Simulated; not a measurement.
# Sn3GeO8: the band gap up the ladder of functionals

One table from this session's results is given with a row withheld; the runs are named, their logs left out.

The runs shown are made with an electronic-structure code. PAW datasets, plane waves. No spin polarisation. The prototype was imposed, so other structures may be more stable.

**Starting point**

The cell was relaxed beforehand with r2SCAN.

Space group Cmmm (No. 65), orthorhombic; a = 6.592 Å, b = 6.621 Å, c = 6.244 Å in the conventional setting, 11.36 Å³ an atom. Sn has 6 O at 2.05–2.07 Å; Ge has 6 O at 1.92 Å; O has 1 Ge at 1.92 Å and 2 Sn at 2.07–2.08 Å; O has 1 Ge at 1.92 Å and 2 Sn at 2.05 Å; Sn has 6 O at 2.02–2.08 Å.

Structure file:

```cif
data_structure
_symmetry_space_group_name_H-M 'P 1'
_symmetry_Int_Tables_number 1
_cell_length_a 4.6716
_cell_length_b 4.6716
_cell_length_c 6.2445
_cell_angle_alpha 90.000
_cell_angle_beta 90.000
_cell_angle_gamma 89.752
_cell_volume 136.28
loop_
_atom_site_label
_atom_site_type_symbol
_atom_site_fract_x
_atom_site_fract_y
_atom_site_fract_z
_atom_site_occupancy
Sn1 Sn 0.50000 0.50000 0.24329 1
Ge1 Ge 0.00000 0.00000 0.00000 1
O1 O 0.18787 0.18787 0.23361 1
O2 O 0.81213 0.81213 0.23361 1
O3 O 0.70866 0.29134 0.00000 1
O4 O 0.29134 0.70866 0.00000 1
Sn2 Sn 0.50000 0.50000 0.75671 1
Sn3 Sn 0.00000 0.00000 0.50000 1
O5 O 0.18787 0.18787 0.76639 1
O6 O 0.81213 0.81213 0.76639 1
O7 O 0.69287 0.30713 0.50000 1
O8 O 0.30713 0.69287 0.50000 1
```

Set-up of the first run:

input.yaml

```yaml
crystal:
  lattice:
    - [3.310479475, -3.2962058353, 0.0]
    - [3.310479475, 3.2962058353, 0.0]
    - [0.0, 0.0, 6.2444748998]
  atoms:
    - { symbol: Sn, position: [0.5, 0.5, 0.2432853054] }
    - { symbol: Ge, position: [0.0, 0.0, 0.0] }
    - { symbol: O, position: [0.1878684595, 0.1878684595, 0.2336127806] }
    - { symbol: O, position: [0.8121315405, 0.8121315405, 0.2336127806] }
    - { symbol: O, position: [0.7086626188, 0.2913373812, 0.0] }
    - { symbol: O, position: [0.2913373812, 0.7086626188, 0.0] }
    - { symbol: Sn, position: [0.5, 0.5, 0.7567146946] }
    - { symbol: Sn, position: [0.0, 0.0, 0.5] }
    - { symbol: O, position: [0.1878684595, 0.1878684595, 0.7663872194] }
    - { symbol: O, position: [0.8121315405, 0.8121315405, 0.7663872194] }
    - { symbol: O, position: [0.6928665634, 0.3071334366, 0.5] }
    - { symbol: O, position: [0.3071334366, 0.6928665634, 0.5] }
kpoints:
  mp_grid: { grid: [6, 6, 4] }
  band_path:
    path:
      - [[0.0, 0.0, 0.0], [0.5, 0.5, 0.0], [0.502151179055, 0.497848820945, 0.0]]
      - [[0.497848820945, -0.497848820945, 0.0], [0.0, 0.0, 0.0], [0.0, 0.0, 0.5], [0.497848820945, -0.497848820945, 0.5]]
      - [[0.502151179055, 0.497848820945, 0.5], [0.5, 0.5, 0.5], [0.5, 0.5, 0.0]]
      - [[0.0, 0.0, 0.0], [0.5, -1.804465657412e-17, 0.0], [0.5, -1.804465657412e-17, 0.5], [0.0, 0.0, 0.5], [0.5, 0.5, 0.5]]
    npoints: 10
hamiltonian:
  xc: pbe
scf:
  occupations: { method: fermi_dirac, width: 0.02 }
  n_extra_bands: 7
output:
  forces: true
  stress: true
  eigenvalues: true
```

Steps of the session up to this table: PBE bands along the symmetry lines; r2SCAN; Single point with HSE06; PBE+SOC at the same geometry; PBE0.

One table of the session follows, with a row left open; its other results are not shown here.

```
  level  gap (eV)
    PBE         ?
 r2SCAN      1.74
  HSE06      2.85
PBE+SOC      1.08
   PBE0      3.57
```

Estimate the missing values for PBE.

As computed: gap (eV): 1.07. In the column «gap (eV)» it is the lowest.

Meshes: PBE 6×6×4, r2SCAN 6×6×4, HSE06 4×4×2, PBE+SOC 6×6×4, PBE0 4×4×2

The gap runs from 1.07 eV (PBE) to 3.57 eV (PBE0). PBE reaches 38 % of the HSE06 value, and r2SCAN 61 %. PBE0 lies 0.72 eV above HSE06, which differs from it by screening the long-range exchange.

Caveats from the session: Warnings in the runs' records: stress scf threshold loose, stress exchange threshold loose.

Run times: 5 timed runs behind this (inputs of 12 atoms) took 16 to 85 s of wall time each (median 27 s), on one NVIDIA H100 GPU, with 2 threads of AMD EPYC 7R13 (Zen 3). Of these: r2SCAN single point, 16 s; PBE band structure, 27 s; HSE06 single point, 60 s; PBE0 single point, 85 s. Each time covers all that its run computed. The hosts were shared with other jobs. The program was a development build.
